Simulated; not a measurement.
# ZrB3: which structure is lowest, part 4 of 4

2 trial structures of ZrB3 are relaxed, then compared.

DFT r2SCAN, scalar-relativistic, plane waves, PAW. Earlier steps stand in the parts before.

## (10) The relaxation (candidate B)


input.yaml reads:

```yaml
crystal:
  lattice:
    - [4.2383735558, 0.0, 0.0]
    - [-2.1191867779, 3.67053917, 0.0]
    - [0.0, 0.0, 6.3377143714]
  atoms:
    - { symbol: Zr, position: [0.3333333333, 0.6666666667, 0.25] }
    - { symbol: Zr, position: [0.6666666667, 0.3333333333, 0.75] }
    - { symbol: B, position: [0.0, 0.0, 0.25] }
    - { symbol: B, position: [0.0, 0.0, 0.75] }
    - { symbol: B, position: [0.3333333333, 0.6666666667, 0.6218047703] }
    - { symbol: B, position: [0.6666666667, 0.3333333333, 0.1218047703] }
    - { symbol: B, position: [0.3333333333, 0.6666666667, 0.8781952297] }
    - { symbol: B, position: [0.6666666667, 0.3333333333, 0.3781952297] }
basis:
  ecutwfc: 500
kpoints:
  mp_grid: { grid: [12, 12, 6] }
hamiltonian:
  xc: r2scan
scf:
  occupations: { method: gaussian, width: 0.1 }
output:
  forces: true
  stress: true
  eigenvalues: true
relax:
  adjacent_minimum: "off"
  f_tol: 0.01
  max_steps: 80
  cell: { stress_tol: 0.05 }
```

Command:

```sh
$ dft run input.yaml --threads 1 --pin off --max-ram 2560MiB --backend cpu --events-out ev --progress --plain --runs-dir out
```

The log of the run:

```text
Warning: RAYON_NUM_THREADS=1 ignored (pool sized by the plan → 1); use --threads N
Engine: dft, x86_64-unknown-linux-gnu
Pseudopotentials: kind: paw
Pseudopotential: Zr, paw, valence charge 12, recommended cutoff 500 eV (meta_gga), Zr.paw
Pseudopotential: B, paw, valence charge 3, recommended cutoff 500 eV (meta_gga), B.paw
Functional definition: r2SCAN
  parameter k0 = 0.174
  parameter k1 = 0.065
  parameter a1 = 4.9479
  exchange = r2scan_x(k0 = k0, k1 = k1, a1 = a1)
  correlation = r2scan_c
Crystal: 8 atoms, lattice volume = 98.597 Å³
Basis set: ecut = 500 eV, 2537 PW (Γ), exchange–correlation on 128×128×192 points (64 copies of the dense FFT grid, shifted against one another)
Bands: 29, of which v1, the nominal top of the filled ones, is band 21 counted from 1 (20 counted from 0)
Symmetry: 24 space group operations
Space group: P63/mmc (ITA 194), of the structure as read, at distance tolerance 4.6e-5 Å
k-points: 76 of 864
Non-local potential: Zr, projectors of the file, l = 0: 3, l = 1: 2, l = 2: 2, l = 3: 2
Non-local potential: B, projectors of the file, l = 0: 2, l = 1: 2, l = 2: 1
PAW form: soft (Blöchl's): semilocal exchange-correlation on the pseudo side does not see the compensation charge
PAW frozen core: Zr, regenerated for the run's functional (the file was generated under x = pbe(κ = 0.804, μ = 0.2195149727645171), c = pbe(β = 0.06672455060314922))
PAW frozen core: B, regenerated for the run's functional (the file was generated under x = pbe(κ = 0.804, μ = 0.2195149727645171), c = pbe(β = 0.06672455060314922))
PAW one-centre angular grid: Zr, 590 points (default); XC on 160 Gauss nodes
PAW one-centre angular grid: B, 302 points (default); XC on 160 Gauss nodes
Initial density: superposition of atomic densities (neutral atoms: chi_scale 0, normalization atom), corrected by the library's trained network
Initial wavefunctions: pseudopotential atomic-orbital guess
Functional: x = r2scan, c = r2scan; τ floored in thin density (d = 2e-4 eV/Å³)
SCF iter   1: F=—  HF=-9319.969244 eV  |F-HF|=—  |Δ(HF+E_count)|=         —  Δρ=9.35e-3  dr2=1.21e-1  dr2_τ=3.45e-1  ethr=1.77e-3  ⟨swp⟩=4.9  Hψ=9682  notcnv=0
preconditioner: auto → Kerker (q_TF=auto, 2.367 Å⁻¹)  [metal: Δε(μ)=0.010 eV  Ē_g=6.498 eV  σ=0.100 eV  W_gap=0.06  n_scr=22 (ndim 8)  ℏωp=19.1 eV  f_vac=0.000  D(μ)=5.60/eV (n_scr^D=54)]
SCF iter   2: F=—  HF=-9320.098473 eV  |F-HF|=—  |Δ(HF+E_count)|=   1.29e-1  Δρ=5.54e-3  dr2=2.54e-2  dr2_τ=1.13e-3  ethr=2.87e-4  ⟨swp⟩=2.0  Hψ=4257  notcnv=0  defer=151
SCF iter   3: F=—  HF=-9320.104813 eV  |F-HF|=—  |Δ(HF+E_count)|=   6.34e-3  Δρ=1.61e-3  dr2=1.85e-3  dr2_τ=1.99e-4  ethr=6.04e-5  ⟨swp⟩=2.8  Hψ=3641  notcnv=0  defer=151
SCF iter   4: F=—  HF=-9320.105726 eV  |F-HF|=—  |Δ(HF+E_count)|=   9.13e-4  Δρ=3.99e-4  dr2=1.75e-4  dr2_τ=2.74e-5  ethr=4.39e-6  ⟨swp⟩=2.2  Hψ=2940  notcnv=0  defer=151
SCF iter   5: F=—  HF=-9320.105808 eV  |F-HF|=—  |Δ(HF+E_count)|=   8.16e-5  Δρ=1.09e-4  dr2=1.74e-5  dr2_τ=2.69e-7  ethr=4.17e-7  ⟨swp⟩=2.1  Hψ=2909  notcnv=0  defer=151
SCF iter   6: F=—  HF=-9320.105816 eV  |F-HF|=—  |Δ(HF+E_count)|=   7.78e-6  Δρ=3.16e-5  dr2=1.11e-6  dr2_τ=5.05e-8  ethr=4.14e-8  ⟨swp⟩=2.0  Hψ=2851  notcnv=0  defer=151
SCF iter   7: F=-9320.105817 eV  HF=-9320.105817 eV  |F-HF|=2.05e-8  |Δ(HF+E_count)|=   9.24e-7  Δρ=4.94e-6  dr2=2.65e-8  dr2_τ=1.48e-9  ethr=2.38e-10  ⟨swp⟩=8.2  Hψ=10665  notcnv=0
SCF 1 converged in 7 iterations: F = -9320.105817 eV  dr2 = 2.65e-8
relax step   1: F+E_penalty+E_count = -9320.10581663 eV  Δ(F+E_penalty+E_count) = +0.000e0 eV  max|allowed force component| = 5.716e-2 eV/Å  Δτ_max = 0.0000 Å  P = +0.467 GPa  Ω = 98.597 Å³  (7 SCF iters, dr2 threshold 1.00e-7 eV, accepted)
Crystal: 8 atoms, lattice volume = 99.273 Å³
Initial density: handed on by an earlier stage of this run
Initial wavefunctions: those handed on with the density
iter 1 solved again at ethr=1.32e-6 eV; its pass at ethr=3.10e-3 eV (dr2=5.53e-4 eV) is discarded
SCF iter   1: F=—  HF=-9320.104718 eV  |F-HF|=—  |Δ(HF+E_count)|=         —  Δρ=5.71e-4  dr2=5.47e-4  dr2_τ=1.20e-3  ethr=1.32e-6  ⟨swp⟩=2.0  Hψ=11283  notcnv=0
preconditioner: auto → Kerker (q_TF=auto, 2.364 Å⁻¹)  [metal: Δε(μ)=0.026 eV  Ē_g=6.422 eV  σ=0.100 eV  W_gap=0.15  n_scr=22 (ndim 8)  ℏωp=19.0 eV  f_vac=0.000  D(μ)=5.77/eV (n_scr^D=54)]
SCF iter   2: F=—  HF=-9320.106617 eV  |F-HF|=—  |Δ(HF+E_count)|=   1.90e-3  Δρ=2.25e-4  dr2=6.48e-5  dr2_τ=1.20e-5  ethr=1.30e-6  ⟨swp⟩=2.0  Hψ=3789  notcnv=0
SCF iter   3: F=—  HF=-9320.106623 eV  |F-HF|=—  |Δ(HF+E_count)|=   6.22e-6  Δρ=1.40e-4  dr2=2.88e-5  dr2_τ=2.36e-7  ethr=1.54e-7  ⟨swp⟩=1.0  Hψ=2204  notcnv=0
SCF iter   4: F=-9320.106626 eV  HF=-9320.106626 eV  |F-HF|=5.32e-7  |Δ(HF+E_count)|=   2.79e-6  Δρ=2.58e-5  dr2=7.15e-7  dr2_τ=1.56e-8  ethr=1.90e-9  ⟨swp⟩=4.5  Hψ=10255  notcnv=0
SCF 2 converged in 4 iterations: F = -9320.106626 eV  dr2 = 7.15e-7
relax step   2: F+E_penalty+E_count = -9320.10662645 eV  Δ(F+E_penalty+E_count) = -8.098e-4 eV  max|allowed force component| = 3.431e-2 eV/Å  Δτ_max = 0.0016 Å  P = -0.259 GPa  Ω = 99.273 Å³  energy of the carried Pulay correction = -2.043e-4 eV  (4 SCF iters, dr2 threshold 8.00e-7 eV, accepted)
Crystal: 8 atoms, lattice volume = 99.106 Å³
iter 1 solved again at ethr=4.43e-7 eV; its pass at ethr=3.10e-3 eV (dr2=1.86e-4 eV) is discarded
SCF iter   1: F=—  HF=-9320.106804 eV  |F-HF|=—  |Δ(HF+E_count)|=         —  Δρ=3.07e-4  dr2=1.78e-4  dr2_τ=7.46e-5  ethr=4.43e-7  ⟨swp⟩=1.2  Hψ=9464  notcnv=0
preconditioner: auto → Kerker (q_TF=auto, 2.365 Å⁻¹)  [metal: Δε(μ)=0.019 eV  Ē_g=6.431 eV  σ=0.100 eV  W_gap=0.10  n_scr=22 (ndim 8)  ℏωp=19.0 eV  f_vac=0.000  D(μ)=5.83/eV (n_scr^D=54)]
SCF iter   2: F=—  HF=-9320.106882 eV  |F-HF|=—  |Δ(HF+E_count)|=   7.76e-5  Δρ=1.37e-4  dr2=2.93e-5  dr2_τ=8.56e-7  ethr=4.24e-7  ⟨swp⟩=2.8  Hψ=3362  notcnv=0
SCF iter   3: F=—  HF=-9320.106874 eV  |F-HF|=—  |Δ(HF+E_count)|=   7.43e-6  Δρ=3.66e-5  dr2=2.00e-6  dr2_τ=1.11e-7  ethr=6.98e-8  ⟨swp⟩=2.0  Hψ=2998  notcnv=0
SCF iter   4: F=-9320.106874 eV  HF=-9320.106874 eV  |F-HF|=3.26e-8  |Δ(HF+E_count)|=   4.48e-7  Δρ=1.15e-5  dr2=2.10e-7  dr2_τ=4.21e-8  ethr=1.08e-9  ⟨swp⟩=5.2  Hψ=8773  notcnv=0
SCF 3 converged in 4 iterations: F = -9320.106874 eV  dr2 = 2.10e-7
relax step   3: F+E_penalty+E_count = -9320.10687392 eV  Δ(F+E_penalty+E_count) = -2.475e-4 eV  max|allowed force component| = 8.171e-3 eV/Å  Δτ_max = 0.0004 Å  P = -0.019 GPa  Ω = 99.106 Å³  energy of the carried Pulay correction = -1.539e-4 eV  (4 SCF iters, dr2 threshold 4.52e-7 eV, accepted)
Initial wavefunctions: pseudopotential atomic-orbital guess (no wavefunctions were taken with the density)
iter 1 solved again at ethr=1.03e-8 eV; its pass at ethr=3.10e-3 eV (dr2=4.33e-6 eV) is discarded
SCF iter   1: F=—  HF=-9320.107034 eV  |F-HF|=—  |Δ(HF+E_count)|=         —  Δρ=1.72e-5  dr2=2.27e-7  dr2_τ=1.83e-7  ethr=1.03e-8  ⟨swp⟩=3.3  Hψ=15910  notcnv=0
preconditioner: auto → Kerker (q_TF=auto, 2.365 Å⁻¹)  [metal: Δε(μ)=0.021 eV  Ē_g=6.429 eV  σ=0.100 eV  W_gap=0.12  n_scr=22 (ndim 8)  ℏωp=19.0 eV  f_vac=0.000  D(μ)=5.83/eV (n_scr^D=54)]
SCF iter   2: F=—  HF=-9320.107034 eV  |F-HF|=—  |Δ(HF+E_count)|=   1.37e-7  Δρ=1.01e-5  dr2=8.90e-8  dr2_τ=9.24e-9  ethr=5.39e-10  ⟨swp⟩=2.4  Hψ=3539  notcnv=0
SCF iter   3: F=—  HF=-9320.107034 eV  |F-HF|=—  |Δ(HF+E_count)|=   1.72e-7  Δρ=2.03e-6  dr2=6.64e-9  dr2_τ=3.90e-10  ethr=2.12e-10  ⟨swp⟩=2.6  Hψ=3172  notcnv=0
SCF iter   4: F=—  HF=-9320.107034 eV  |F-HF|=—  |Δ(HF+E_count)|=   3.04e-9  Δρ=6.60e-7  dr2=3.19e-10  dr2_τ=5.25e-11  ethr=1.58e-11  ⟨swp⟩=2.0  Hψ=3028  notcnv=0
SCF iter   5: F=-9320.107034 eV  HF=-9320.107034 eV  |F-HF|=9.09e-12  |Δ(HF+E_count)|=  5.80e-10  Δρ=1.41e-7  dr2=2.14e-11  dr2_τ=1.92e-12  ethr=1.00e-12  ⟨swp⟩=5.1  Hψ=8567  notcnv=0
SCF 4 converged in 5 iterations: F = -9320.107034 eV  dr2 = 2.14e-11
relax step   4: F+E_penalty+E_count = -9320.10703438 eV  Δ(F+E_penalty+E_count) = -1.605e-4 eV  max|allowed force component| = 7.776e-3 eV/Å  Δτ_max = 0.0000 Å  P = -0.018 GPa  Ω = 99.106 Å³  stress off target by 4.75e-2 GPa  SCF on the basis re-selected at this cell (its energy is not comparable with the rows above)  (5 SCF iters)
basis re-selected at this cell: Δ(F+E_penalty+E_count) = -1.605e-4 eV, ΔP = +0.001 GPa vs the last step (what re-selecting the basis moved, of the pressure what is left beyond the Pulay correction that the steps carried, after the strain that the cell walked since its last selection, with what the two solves' SCF thresholds leave and, on support functions, any second-order correction that the steps lacked; it is no measure of the basis error at this ecutwfc). This SCF's stress stands 4.75e-2 GPa from its target on what of the cell is left free (relax.cell.stress_tol is 5.00e-2 GPa) and its largest allowed force component is 7.78e-3 eV/Å (relax.f_tol is 1.00e-2 eV/Å): within both
SCF converged after 5 iterations
Free energy (F): -9320.107034 eV
Harris-Foulkes:  -9320.107034 eV  (|F-HF|=9.09e-12)
Internal energy: -9320.077877 eV  (E = F + TS)
E sigma→0 (E₀):  -9320.092455 eV
Entropy (-TS):   -0.029158 eV (-3.645 meV/atom)
Fermi energy:    10.398509 eV
--- Per-component energies (eV) ---
  E_band       = -213.714873
  E_kinetic    = 923.801488
  E_local      = -1612.526082  (includes V_loc(G=0)·N_el)
  E_nonlocal   = 236.776052
  E_hartree    = 517.306031
  E_xc         = -489.257193
  E_vxc        = -655.014974  (∫ρ·V_xc dr)
  E_paw        = -6421.263555  (= ΣΔE_a)
  E_vpaw       = -177.560599  (= ΣTr[D̂ρ^β])
  E_aug_tail   = 0.000011  (compensation charges beyond the density's cutoff)
  E_vtau       = 36.197211  (kinetic-family band-sum trace: ∫τ·v_τ [+ j·A + Jᵃ·Aᵃ] dr)
  E_ewald      = -2474.474493
  E_core_change = -0.440136  (= ΣΔE_core)
  E_smearing   = -0.029158  (= −TS)
  E_closure    = -0.000000  (closes the sum)
  Σ components = -9320.107034   (vs F -9320.107034, Δ=0.00e0)
--- Forces (eV/Å), atoms counted from 1 ---
  atom   1  Zr     0.00000000     0.00000000     0.00000000
  atom   2  Zr     0.00000000    -0.00000000    -0.00000000
  atom   3  B     -0.00000000    -0.00000000    -0.00000000
  atom   4  B      0.00000000     0.00000000     0.00000000
  atom   5  B      0.00000000    -0.00000000     0.00777568
  atom   6  B     -0.00000000     0.00000000     0.00777568
  atom   7  B     -0.00000000    -0.00000000    -0.00777568
  atom   8  B     -0.00000000     0.00000000    -0.00777568
  max |Σ_I F_I| component: 2.54e-16 eV/Å
--- Stress (GPa, compression-positive) ---
       -0.003741      -0.000000       0.000000
       -0.000000      -0.003741      -0.000000
        0.000000      -0.000000      -0.047504
  P = ⅓ Tr σ = -0.0183 GPa (-0.183 kbar)
--- Band table (eV; the first three rows and the last of 76) ---
  k-point 0: bands = ["-39.7010", "-39.6905", "-17.1981", "-17.1981", "-17.1680", "-17.1680", "-17.1416", "-16.9808", "-1.6075", "-0.2512", "4.1295", "5.8646", "5.8646", "6.0077", "6.0077", "6.1403", "6.3754", "7.1804", "9.4956", "9.4956", "9.7230", "9.7627", "12.0659", "12.0876", "12.0876", "12.7226", "12.7226", "13.9476", "13.9476"]
  k-point 1: bands = ["-39.7003", "-39.6912", "-17.1961", "-17.1961", "-17.1700", "-17.1700", "-17.1311", "-16.9918", "-1.5245", "-0.3484", "4.1664", "5.8445", "5.8544", "5.8544", "5.9796", "5.9796", "6.4197", "7.1464", "9.6553", "9.6553", "9.9782", "10.1604", "11.8674", "11.8674", "12.1982", "12.9409", "12.9409", "13.7790", "13.9725"]
  k-point 2: bands = ["-39.6984", "-39.6931", "-17.1906", "-17.1906", "-17.1755", "-17.1755", "-17.1022", "-17.0218", "-1.2918", "-0.6114", "4.3331", "5.2478", "5.8430", "5.8430", "5.9166", "5.9166", "6.5666", "7.0059", "10.0923", "10.0923", "10.6222", "11.0699", "11.3478", "11.3478", "12.3982", "12.9165", "13.4459", "13.4459", "14.0128"]
  k-point 75: bands = ["-39.6917", "-39.6917", "-17.2676", "-17.2676", "-17.2475", "-17.2475", "-17.0392", "-17.0392", "0.8338", "0.8338", "3.0313", "3.0313", "4.2595", "4.2595", "6.7389", "6.7389", "8.1847", "8.1847", "9.1591", "9.1591", "10.5651", "10.5651", "10.9626", "10.9626", "12.9647", "12.9647", "14.5950", "14.5950", "15.1508"]
--- Relaxed structure (3 steps of the walk, 3 accepted, 1 SCFs on fresh bases) ---
  F+E_penalty+E_count = -9320.10703438 eV   max|allowed force component| = 7.776e-3 eV/Å   (the final SCF, on the basis selected at the relaxed cell)
  cell:  # Å, volume = 99.1057 Å³
    - [4.248605779098561, 1.8847244082018522e-33, -1.1779527551261578e-34]
    - [-2.1243028895492806, 3.6794005353647306, -4.001640169223973e-34]
    - [0.0, -7.926360437656598e-34, 6.339791506651151]
  atoms:
    - { symbol: Zr, position: [0.3333333333333333, 0.6666666666666666, 0.25000000000000006] }
    - { symbol: Zr, position: [0.6666666666666665, 0.3333333333333333, 0.75] }
    - { symbol: B, position: [1.2856306080207645e-33, -3.313258506354742e-33, 0.25000000000000006] }
    - { symbol: B, position: [-1.188886326474955e-33, 3.612774451831878e-33, 0.75] }
    - { symbol: B, position: [0.3333333333333333, 0.6666666666666666, 0.6221305993135815] }
    - { symbol: B, position: [0.6666666666666665, 0.3333333333333333, 0.1221305993135814] }
    - { symbol: B, position: [0.3333333333333333, 0.6666666666666666, 0.8778694006864188] }
    - { symbol: B, position: [0.6666666666666665, 0.3333333333333333, 0.37786940068641867] }
```

It took 3.5 min on 1 thread of an x86-64 CPU, shared host; peak memory 0.74 GiB.

Relaxation path:

```
step  energy from step 1 (eV/cell)  largest force component (eV/Å)  pressure (GPa)  volume (Å³)
   1                        0.0000                          0.0572            0.47        98.60
   2                       -0.0008                          0.0343           -0.26        99.27
   3                       -0.0011                          0.0082           -0.02        99.11
   4                       -0.0012                          0.0078           -0.02        99.11
```

Step 1 is the start. Step 4 repeats the geometry before it on a plane-wave basis chosen anew for that cell, so its energy need not be comparable with the rows above.

|  | before | after | change |
| --- | --- | --- | --- |
| a (Å) | 4.238 | 4.249 | +0.2 % |
| b (Å) | 4.238 | 4.249 | +0.2 % |
| c (Å) | 6.338 | 6.340 | 0.0 % |
| volume (Å³/atom) | 12.32 | 12.39 | +0.5 % |
| shortest distance (Å) | 1.625 | 1.621 | -0.2 % |
| space group (0.01 Å) | P6_3/mmc | P6_3/mmc | same |

The run keeps the 24 symmetry operations of the start, so it could not have lowered the symmetry.

## (11) Ranking

This closing draws on all 4 parts.

Formation energies count from the elements, computed with the same settings in runs not shown here.

| candidate | start | space group at the end | atoms | volume (Å³/atom) | energy above the lowest (meV/atom) | gap on the mesh (eV) | formation energy (eV/atom) |
| --- | --- | --- | --- | --- | --- | --- | --- |
| A | A15 type (Pm-3n, No. 223) | Pm-3n | 8 | 10.65 | 0.0 | 0.00 | +0.967 |
| B | Na3As type (P6_3/mmc, No. 194) | P6_3/mmc | 8 | 12.39 | 192.2 | 0.00 | +1.160 |

A (Pm-3n) is lowest, 192 meV/atom under B. The ranking holds among these candidates alone. The lowest formation energy here, +0.97 eV/atom, is positive, so the elements lie lower than the structures tried; another structure of the compound can lie lower.
